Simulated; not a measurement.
# CH₃ClSSn with the probe Li+: a probe moved round a molecule

Aim: map the energy of CH₃ClSSn (SMILES C[S][Sn][Cl]) with the probe Li+ over two coordinates, and find its wells, ridges and stiffness.

Method: RKS PBE-D4/def2-SVP; program: unnamed code.

### 1 The system as given

SMILES `C[S][Sn][Cl]`, 7 atoms, charge 0, spin multiplicity 1.

Atoms are counted from 1 here; the program's logs count them from 0.

Bond lengths: C1–S2 1.832 Å, C1–H5 1.108 Å, C1–H6 1.107 Å, C1–H7 1.107 Å, S2–Sn3 2.468 Å, Sn3–Cl4 2.433 Å. Angles: S2–C1–H5 111.2°, S2–C1–H6 108.5°, S2–C1–H7 108.4°, H5–C1–H6 109.7°, H5–C1–H7 109.8°, H6–C1–H7 109.2°, C1–S2–Sn3 108.3°, S2–Sn3–Cl4 98.5°.

Coordinates:

```
atom    x (Å)    y (Å)    z (Å)
  C1  -0.2799   0.6794  -0.6429
  S2  -0.8707   0.5995   1.0892
 Sn3   0.1966  -1.3387   2.1824
 Cl4   1.5236  -2.1280   0.3021
  H5   0.4444  -0.1320  -0.8564
  H6  -1.1538   0.5878  -1.3170
  H7   0.2010   1.6640  -0.8032
```

This geometry comes from a loose relaxation at PBE in a small basis, which is not shown.

### 2 Relaxing the molecule

Input file input.yaml:

```yaml
crystal:
  periodic: [false, false, false]
  atoms:
    - { symbol: C, position_ang: [-0.27994, 0.679428, -0.642918] }
    - { symbol: S, position_ang: [-0.870667, 0.599521, 1.089227] }
    - { symbol: Sn, position_ang: [0.196604, -1.338703, 2.182447] }
    - { symbol: Cl, position_ang: [1.523633, -2.127953, 0.302138] }
    - { symbol: H, position_ang: [0.444357, -0.131995, -0.856388] }
    - { symbol: H, position_ang: [-1.153782, 0.587765, -1.317023] }
    - { symbol: H, position_ang: [0.200997, 1.664037, -0.803183] }
basis:
  gaussian: { orbitals: def2-SVP }
hamiltonian:
  xc: pbe
  dispersion: d4
output:
  forces: true
relax:
  f_tol: 0.003
  max_steps: 120
```

Started as:

```console
> dft run input.yaml --threads 1 --pin off --max-ram 2560MiB --backend cpu --events-out ev --progress --plain --runs-dir out
```

Standard output:

```text
Warning: RAYON_NUM_THREADS=1 ignored (pool sized by the plan → 1); use --threads N
The last accepted step is kept in <dir> (removed where the run ends without a failure and the disk answers)
Engine: dft, aarch64-unknown-linux-gnu
Functional definition: PBE
  parameter kappa = 0.804
  parameter beta = 0.06672455060314922
  exchange = pbe_x(kappa = kappa, mu = beta*pi^2/3)
  correlation = pbe_c(beta = beta)
1023 factors; their error is unknown
mean field evaluation 1: about -30252.2673 eV, gradient 4.7e1 eV
mean field evaluation 2: about -30217.3033 eV, gradient 1.0e2 eV
mean field evaluation 4: about -30257.8854 eV, gradient 1.3e1 eV
mean field evaluation 8: about -30258.4584 eV, gradient 9.8e-2 eV
mean field evaluation 16: about -30258.4081 eV, gradient 1.6e-5 eV
mean field -30258.40809640 eV, -1111.9759876572 hartree, gradient 1.6e-5 eV, S^2 0.000000; 0 other end points of the search recorded, 0 dependent functions left out
the calculation of the forces begins
reference -30258.40812994 eV, -1111.9759888895 hartree; 32, 32 occupied and 59, 59 virtual orbitals, 1023 factors
relax step   1: F+E_penalty+E_count = -30258.62818217 eV  Δ(F+E_penalty+E_count) = +0.000e0 eV  max|allowed force component| = 1.285e-2 eV/Å  Δτ_max = 0.0000 Å  (28 SCF iters, accepted)
these checks for a lower state are left out or cut short: starts, cluster_reference, orbital_swaps, neighbouring_geometries, increment
1023 factors; their error is unknown
mean field -30258.40827504 eV, -1111.9759942219 hartree, gradient 2.1e-5 eV, S^2 0.000000; 0 other end points of the search recorded, 0 dependent functions left out
the calculation of the forces begins
reference -30258.40830857 eV, -1111.9759954541 hartree; 32, 32 occupied and 59, 59 virtual orbitals, 1023 factors
relax step   2: F+E_penalty+E_count = -30258.62818493 eV  Δ(F+E_penalty+E_count) = -2.758e-6 eV  max|allowed force component| = 1.356e-2 eV/Å  Δτ_max = 0.0071 Å  (24 SCF iters, accepted)
these checks for a lower state are left out or cut short: starts, cluster_reference, orbital_swaps, neighbouring_geometries, increment
1023 factors; their error is unknown
mean field -30258.40827965 eV, -1111.9759943913 hartree, gradient 1.3e-5 eV, S^2 0.000000; 0 other end points of the search recorded, 0 dependent functions left out
the calculation of the forces begins
reference -30258.40831319 eV, -1111.9759956238 hartree; 32, 32 occupied and 59, 59 virtual orbitals, 1023 factors
relax step   3: F+E_penalty+E_count = -30258.62822467 eV  Δ(F+E_penalty+E_count) = -3.974e-5 eV  max|allowed force component| = 2.329e-3 eV/Å  Δτ_max = 0.0028 Å  (23 SCF iters, accepted)
1023 factors; their error is unknown
mean field evaluation 32: about -30252.2679 eV, gradient 4.7e1 eV
mean field -30258.40827965 eV, -1111.9759943913 hartree, gradient 1.2e-5 eV, S^2 0.000000; 1 other end points of the search recorded, 0 dependent functions left out
the calculation of the forces begins
reference -30258.40831319 eV, -1111.9759956238 hartree; 32, 32 occupied and 59, 59 virtual orbitals, 1023 factors
Total energy: -30258.62825821 eV, -1111.9840784544 hartree
Atom 0 at    -0.280601     0.679983    -0.643271 Å, force     0.001592    -0.000614    -0.001986 eV/Å
Atom 1 at    -0.872339     0.598967     1.088459 Å, force    -0.001066    -0.002041    -0.001167 eV/Å
Atom 2 at     0.197951    -1.337829     2.181547 Å, force     0.000353     0.001872     0.000644 eV/Å
Atom 3 at     1.526509    -2.131357     0.304804 Å, force    -0.000748     0.000383    -0.000907 eV/Å
Atom 4 at     0.442263    -0.131947    -0.857892 Å, force    -0.001197     0.001754     0.000382 eV/Å
Atom 5 at    -1.154468     0.590651    -1.317125 Å, force     0.001146     0.000844     0.002329 eV/Å
Atom 6 at     0.201888     1.663634    -0.802222 Å, force    -0.000081    -0.002199     0.000705 eV/Å
Dipole moment:    -0.108751     0.044815     0.189014 e Å
```

Run time: 11 s. Hardware: 1 thread of Arm Neoverse V2, shared host; peak memory 0.14 GiB.

The steps of the relaxation:

```
step  energy from step 1 (eV)  largest force component (eV/Å)
   1                   0.0000                          0.0129
   2                   0.0000                          0.0136
   3                   0.0000                          0.0023
```

Close pairs (by a distance rule), those that changed most:

```
   bond  before (Å)  after (Å)  change (Å)
Sn3–Cl4       2.433      2.432      -0.001
  C1–H7       1.107      1.107      -0.000
  C1–H5       1.108      1.108      -0.000
  C1–H6       1.107      1.107      -0.000
 S2–Sn3       2.468      2.468      +0.000
  C1–S2       1.832      1.832      -0.000
```

### 3 The part Li+ alone, at the geometry typed

Input file input.yaml:

```yaml
crystal:
  periodic: [false, false, false]
  atoms:
    - { symbol: Li, position_ang: [0.0, 0.0, 0.0] }
total_charge: 1
basis:
  gaussian: { orbitals: def2-SVP }
hamiltonian:
  xc: pbe
```

Started as:

```console
> dft run input.yaml --threads 1 --pin off --max-ram 2560MiB --backend cpu --events-out ev --progress --plain --runs-dir out
```

Standard output:

```text
Warning: RAYON_NUM_THREADS=1 ignored (pool sized by the plan → 1); use --threads N
Engine: dft, aarch64-unknown-linux-gnu
Functional definition: PBE
  parameter kappa = 0.804
  parameter beta = 0.06672455060314922
  exchange = pbe_x(kappa = kappa, mu = beta*pi^2/3)
  correlation = pbe_c(beta = beta)
37 factors; integrals over basis functions are off by at most 3.2e-5 eV
mean field evaluation 1: about -197.3327 eV, gradient 6.8e-2 eV
mean field evaluation 2: about -197.3327 eV, gradient 6.8e-2 eV
mean field evaluation 4: about -197.3327 eV, gradient 7.4e-7 eV
mean field -197.33272491 eV, -7.2518438835 hartree, gradient 6.3e-5 eV, S^2 0.000000; 0 other end points of the search recorded, 0 dependent functions left out
reference -197.33274419 eV, -7.2518445920 hartree; 1, 1 occupied and 8, 8 virtual orbitals, 37 factors
Total energy: -197.33274419 eV, -7.2518445920 hartree
```

Run time: 0.09 s. Hardware: 1 thread of Arm Neoverse V2, shared host; peak memory 0.06 GiB.

### 4 Plan of the scan

The probe is moved over a plane parallel to the molecule's main plane, 3.01 Å above it (x and y are the axes of that plane, centred on the molecule).

- x of the probe's Li atom: 13 values from −3.48 to 3.48 Å
- y of the probe's Li atom: 11 values from −2.90 to 2.90 Å

Nothing else is relaxed (molecule and probe rigid). Energies count from molecule and probe far apart, each relaxed in its own basis (no counterpoise correction). Points are written as (first, second).

The probe Li+ moves over a plane: parallel to the molecule's main plane, 3.01 Å above it. The molecule is turned into the frame of its main axes, as the inputs below show.

Below, 3 of the grid's runs; all are launched alike.

### 5 Point (−2.32 Å, −1.16 Å)

Input file input.yaml:

```yaml
crystal:
  periodic: [false, false, false]
  atoms:
    - { symbol: C, position_ang: [-1.581774, -1.038263, 0.00154] }
    - { symbol: S, position_ang: [-1.364627, 0.780649, -0.002064] }
    - { symbol: Sn, position_ang: [1.054346, 1.270643, 0.001638] }
    - { symbol: Cl, position_ang: [1.892055, -1.013029, -0.001114] }
    - { symbol: H, position_ang: [-0.603452, -1.558418, -0.010706] }
    - { symbol: H, position_ang: [-2.145219, -1.322481, 0.911184] }
    - { symbol: H, position_ang: [-2.168842, -1.322061, -0.893133] }
    - { symbol: Li, position_ang: [-2.32, -1.16, 3.01] }
total_charge: 1
basis:
  gaussian: { orbitals: def2-SVP }
hamiltonian:
  xc: pbe
  dispersion: d4
output:
  forces: true
```

Started as:

```console
> dft run input.yaml --threads 1 --pin off --max-ram 2560MiB --backend cpu --events-out ev --progress --plain --runs-dir out
```

Standard output:

```text
Warning: RAYON_NUM_THREADS=1 ignored (pool sized by the plan → 1); use --threads N
Engine: dft, aarch64-unknown-linux-gnu
Functional definition: PBE
  parameter kappa = 0.804
  parameter beta = 0.06672455060314922
  exchange = pbe_x(kappa = kappa, mu = beta*pi^2/3)
  correlation = pbe_c(beta = beta)
1159 factors; their error is unknown
mean field evaluation 1: about -30443.1721 eV, gradient 6.8e1 eV
mean field evaluation 2: about -30384.1716 eV, gradient 1.4e2 eV
mean field evaluation 4: about -30454.8945 eV, gradient 2.0e1 eV
mean field evaluation 8: about -30456.1878 eV, gradient 1.8e-1 eV
mean field evaluation 16: about -30456.1295 eV, gradient 6.5e-4 eV
mean field -30456.12950765 eV, -1119.2421155003 hartree, gradient 7.1e-5 eV, S^2 0.000000; 0 other end points of the search recorded, 0 dependent functions left out
the calculation of the forces begins
reference -30456.12960217 eV, -1119.2421189737 hartree; 33, 33 occupied and 67, 67 virtual orbitals, 1159 factors
Total energy: -30456.44513810 eV, -1119.2537147053 hartree
Atom 0 at    -1.581774    -1.038263     0.001540 Å, force     0.388979     0.341067    -0.429895 eV/Å
Atom 1 at    -1.364627     0.780649    -0.002064 Å, force    -0.536644    -0.108626     0.363771 eV/Å
Atom 2 at     1.054346     1.270643     0.001638 Å, force     0.654984     0.130976    -0.094526 eV/Å
Atom 3 at     1.892055    -1.013029    -0.001114 Å, force    -0.197416     0.069454     0.072723 eV/Å
Atom 4 at    -0.603452    -1.558418    -0.010706 Å, force     0.049400    -0.097413     0.033275 eV/Å
Atom 5 at    -2.145219    -1.322481     0.911184 Å, force    -0.346867    -0.391917     0.024810 eV/Å
Atom 6 at    -2.168842    -1.322061    -0.893133 Å, force    -0.116475    -0.147601     0.162847 eV/Å
Atom 7 at    -2.320000    -1.160000     3.010000 Å, force     0.104040     0.204060    -0.133006 eV/Å
Dipole moment:    -2.265593    -1.133307     2.450002 e Å
```

It took 3.2 s on 1 thread of Arm Neoverse V2, shared host; peak memory 0.14 GiB.

On the map this point reads −47 kJ/mol.

### 6 Point (−1.74 Å, 1.16 Å)

input.yaml: that of step 5 with these lines changed.

```diff
@@ -10,3 +10,3 @@
     - { symbol: H, position_ang: [-2.168842, -1.322061, -0.893133] }
-    - { symbol: Li, position_ang: [-2.32, -1.16, 3.01] }
+    - { symbol: Li, position_ang: [-1.74, 1.16, 3.01] }
 total_charge: 1
```

Started as:

```console
> dft run input.yaml --threads 1 --pin off --max-ram 2560MiB --backend cpu --events-out ev --progress --plain --runs-dir out
```

Standard output:

```text
Warning: RAYON_NUM_THREADS=1 ignored (pool sized by the plan → 1); use --threads N
Engine: dft, aarch64-unknown-linux-gnu
Functional definition: PBE
  parameter kappa = 0.804
  parameter beta = 0.06672455060314922
  exchange = pbe_x(kappa = kappa, mu = beta*pi^2/3)
  correlation = pbe_c(beta = beta)
1159 factors; their error is unknown
mean field evaluation 1: about -30443.1295 eV, gradient 6.9e1 eV
mean field evaluation 2: about -30328.7338 eV, gradient 1.7e2 eV
mean field evaluation 4: about -30455.1700 eV, gradient 2.1e1 eV
mean field evaluation 8: about -30456.6559 eV, gradient 2.0e-1 eV
mean field evaluation 16: about -30456.5994 eV, gradient 7.9e-4 eV
mean field -30456.59936875 eV, -1119.2593825769 hartree, gradient 7.3e-6 eV, S^2 0.000000; 0 other end points of the search recorded, 0 dependent functions left out
the calculation of the forces begins
reference -30456.59947045 eV, -1119.2593863144 hartree; 33, 33 occupied and 67, 67 virtual orbitals, 1159 factors
Total energy: -30456.93362988 eV, -1119.2716664472 hartree
Atom 0 at    -1.581774    -1.038263     0.001540 Å, force    -0.095178    -0.216414     0.048976 eV/Å
Atom 1 at    -1.364627     0.780649    -0.002064 Å, force    -0.694752     0.004557     0.737634 eV/Å
Atom 2 at     1.054346     1.270643     0.001638 Å, force     1.006070    -0.054438    -0.141342 eV/Å
Atom 3 at     1.892055    -1.013029    -0.001114 Å, force    -0.210691     0.334572     0.028234 eV/Å
Atom 4 at    -0.603452    -1.558418    -0.010706 Å, force     0.014553     0.024868    -0.013699 eV/Å
Atom 5 at    -2.145219    -1.322481     0.911184 Å, force    -0.034006    -0.106169    -0.107012 eV/Å
Atom 6 at    -2.168842    -1.322061    -0.893133 Å, force     0.000818     0.039781     0.021071 eV/Å
Atom 7 at    -1.740000     1.160000     3.010000 Å, force     0.013185    -0.026757    -0.573862 eV/Å
Dipole moment:    -1.708777     0.620231     2.286030 e Å
```

Run time: 3.3 s. Hardware: 1 thread of Arm Neoverse V2, shared host; peak memory 0.14 GiB.

Energy on the map's scale: −94 kJ/mol.

### 7 Grid point (0.00 Å, 1.16 Å)

input.yaml: that of step 6 with these lines changed.

```diff
@@ -10,3 +10,3 @@
     - { symbol: H, position_ang: [-2.168842, -1.322061, -0.893133] }
-    - { symbol: Li, position_ang: [-1.74, 1.16, 3.01] }
+    - { symbol: Li, position_ang: [0.0, 1.16, 3.01] }
 total_charge: 1
```

Started as:

```console
> dft run input.yaml --threads 1 --pin off --max-ram 2560MiB --backend cpu --events-out ev --progress --plain --runs-dir out
```

Standard output:

```text
Warning: RAYON_NUM_THREADS=1 ignored (pool sized by the plan → 1); use --threads N
Engine: dft, aarch64-unknown-linux-gnu
Functional definition: PBE
  parameter kappa = 0.804
  parameter beta = 0.06672455060314922
  exchange = pbe_x(kappa = kappa, mu = beta*pi^2/3)
  correlation = pbe_c(beta = beta)
1159 factors; their error is unknown
mean field evaluation 1: about -30442.5057 eV, gradient 6.9e1 eV
mean field evaluation 2: about -30289.1941 eV, gradient 1.8e2 eV
mean field evaluation 4: about -30450.0067 eV, gradient 4.0e1 eV
mean field evaluation 8: about -30456.3363 eV, gradient 3.9e-1 eV
mean field evaluation 16: about -30456.2743 eV, gradient 7.0e-4 eV
mean field -30456.27430765 eV, -1119.2474368020 hartree, gradient 4.2e-5 eV, S^2 0.000000; 0 other end points of the search recorded, 0 dependent functions left out
the calculation of the forces begins
reference -30456.27439937 eV, -1119.2474401727 hartree; 33, 33 occupied and 67, 67 virtual orbitals, 1159 factors
Total energy: -30456.53523310 eV, -1119.2570256355 hartree
Atom 0 at    -1.581774    -1.038263     0.001540 Å, force     0.037190    -0.130412    -0.000991 eV/Å
Atom 1 at    -1.364627     0.780649    -0.002064 Å, force    -0.119488    -0.096067     0.560254 eV/Å
Atom 2 at     1.054346     1.270643     0.001638 Å, force     0.643123    -0.127758    -0.520609 eV/Å
Atom 3 at     1.892055    -1.013029    -0.001114 Å, force    -0.155841     0.327393     0.107099 eV/Å
Atom 4 at    -0.603452    -1.558418    -0.010706 Å, force    -0.009626     0.011813    -0.046903 eV/Å
Atom 5 at    -2.145219    -1.322481     0.911184 Å, force    -0.081182     0.023253    -0.062296 eV/Å
Atom 6 at    -2.168842    -1.322061    -0.893133 Å, force    -0.017344     0.055783     0.001393 eV/Å
Atom 7 at     0.000000     1.160000     3.010000 Å, force    -0.296832    -0.064005    -0.037946 eV/Å
Dipole moment:    -0.541028     0.526980     2.127600 e Å
```

Wall time 3.6 s (1 thread of Arm Neoverse V2, shared host); peak memory 0.14 GiB.

Energy on the map's scale: −55 kJ/mol.

### 8 All points together

143 points were computed. Energies in kJ/mol, from molecule and probe far apart, each relaxed in its own basis (no counterpoise correction):

| y of the probe's Li atom (Å) ↓, x of the probe's Li atom (Å) → | −3.48 | −2.90 | −2.32 | −1.74 | −1.16 | −0.58 | 0.00 | 0.58 | 1.16 | 1.74 | 2.32 | 2.90 | 3.48 |
| --- | --- | --- | --- | --- | --- | --- | --- | --- | --- | --- | --- | --- | --- |
| 2.90 | −35 | −44 | −51 | −54 | −52 | −47 | −42 | −37 | −33 | −31 | −28 | −23 | −16 |
| 2.32 | −45 | −58 | −68 | −72 | −70 | −62 | −50 | −38 | −33 | −32 | −32 | −28 | −21 |
| 1.74 | −53 | −69 | −82 | −87 | −84 | −71 | −52 | −39 | −32 | −31 | −34 | −33 | −27 |
| 1.16 | −56 | −73 | −88 | −94 | −89 | −74 | −55 | −42 | −35 | −35 | −39 | −40 | −33 |
| 0.58 | −53 | −70 | −84 | −91 | −88 | −76 | −60 | −48 | −43 | −45 | −50 | −50 | −43 |
| 0.00 | −46 | −61 | −74 | −82 | −82 | −77 | −69 | −61 | −57 | −60 | −65 | −62 | −53 |
| −0.58 | −38 | −50 | −60 | −67 | −71 | −71 | −70 | −72 | −74 | −77 | −79 | −73 | −62 |
| −1.16 | −31 | −40 | −47 | −53 | −59 | −62 | −67 | −74 | −81 | −86 | −86 | −79 | −67 |
| −1.74 | −25 | −32 | −38 | −44 | −48 | −53 | −61 | −70 | −79 | −85 | −85 | −77 | −65 |
| −2.32 | −20 | −26 | −31 | −36 | −40 | −45 | −52 | −62 | −71 | −76 | −75 | −68 | −58 |
| −2.90 | −15 | −20 | −24 | −28 | −31 | −36 | −43 | −50 | −57 | −61 | −61 | −56 | −47 |

On the same grid, charge on the probe (e):

```
y of the probe's Li atom (Å) ↓, x of the probe's Li atom (Å) →  −3.48  −2.90  −2.32  −1.74  −1.16  −0.58  0.00  0.58  1.16  1.74  2.32  2.90  3.48
                                                          2.90   0.92   0.90   0.87   0.85   0.84   0.82  0.82  0.82  0.83  0.84  0.86  0.89  0.92
                                                          2.32   0.90   0.87   0.84   0.81   0.80   0.78  0.78  0.79  0.80  0.82  0.84  0.87  0.90
                                                          1.74   0.89   0.85   0.81   0.79   0.77   0.76  0.75  0.76  0.78  0.80  0.83  0.86  0.90
                                                          1.16   0.88   0.84   0.81   0.78   0.76   0.74  0.74  0.75  0.77  0.79  0.82  0.85  0.89
                                                          0.58   0.89   0.84   0.81   0.78   0.76   0.75  0.74  0.74  0.76  0.78  0.81  0.84  0.88
                                                          0.00   0.90   0.86   0.83   0.80   0.78   0.76  0.75  0.76  0.77  0.78  0.81  0.84  0.87
                                                         −0.58   0.92   0.89   0.86   0.83   0.81   0.80  0.79  0.78  0.79  0.80  0.81  0.84  0.87
                                                         −1.16   0.94   0.92   0.90   0.87   0.85   0.84  0.83  0.82  0.81  0.82  0.83  0.85  0.88
                                                         −1.74   0.95   0.94   0.93   0.91   0.89   0.88  0.86  0.85  0.84  0.84  0.85  0.86  0.89
                                                         −2.32   0.95   0.94   0.94   0.92   0.92   0.91  0.90  0.88  0.87  0.87  0.87  0.89  0.91
                                                         −2.90   0.96   0.95   0.94   0.94   0.94   0.93  0.93  0.91  0.90  0.90  0.90  0.92  0.93
```

Energy (kJ/mol) at eleven even steps along the easiest path on the interpolated surface, from (−1.74 Å, 1.16 Å): −94, −93, −87, −80, −74, −70, −72, −76, −82, −86, −87.

### 9 Summary of results

| quantity | value |
| --- | --- |
| lowest point | (−1.74 Å, 1.16 Å) [nearest 1 S at 3.06 Å], −94 kJ/mol |
| highest computed point | (−3.48 Å, −2.90 Å), 79 kJ/mol above the lowest |
| charge on the probe (e) | 0.74 at (0.00 Å, 0.58 Å) to 0.96 at (−3.48 Å, −2.90 Å); 0.78 at the lowest point |
| time for the whole task | 10 min on 1 thread, shared host |

In words: The lowest computed point is at (−1.74 Å, 1.16 Å) [nearest 1 S at 3.06 Å], −94 kJ/mol from molecule and probe far apart, each relaxed in its own basis (no counterpoise correction). The grid is coarse, so the lowest point of the scanned range may lie between grid points; coordinates that were held can hide deeper minima. A higher local minimum lies near (2.32 Å, −1.16 Å) [nearest 1 Cl at 3.04 Å] (8 kJ/mol above the lowest at that grid point). The highest computed point, (−3.48 Å, −2.90 Å) [nearest 1 H at 2.95 Å], lies 79 kJ/mol above the lowest. On the interpolated surface the easiest way out of the lowest well to the well at (2.32 Å, −1.16 Å) [nearest 1 Cl at 3.04 Å] passes a barrier of about 24 kJ/mol. Near the minimum the curvatures are about 0.28 and 0.34 eV/Å² along the soft and the stiff direction. No counterpoise correction was made, so wells between separate parts tend to come out somewhat too deep.
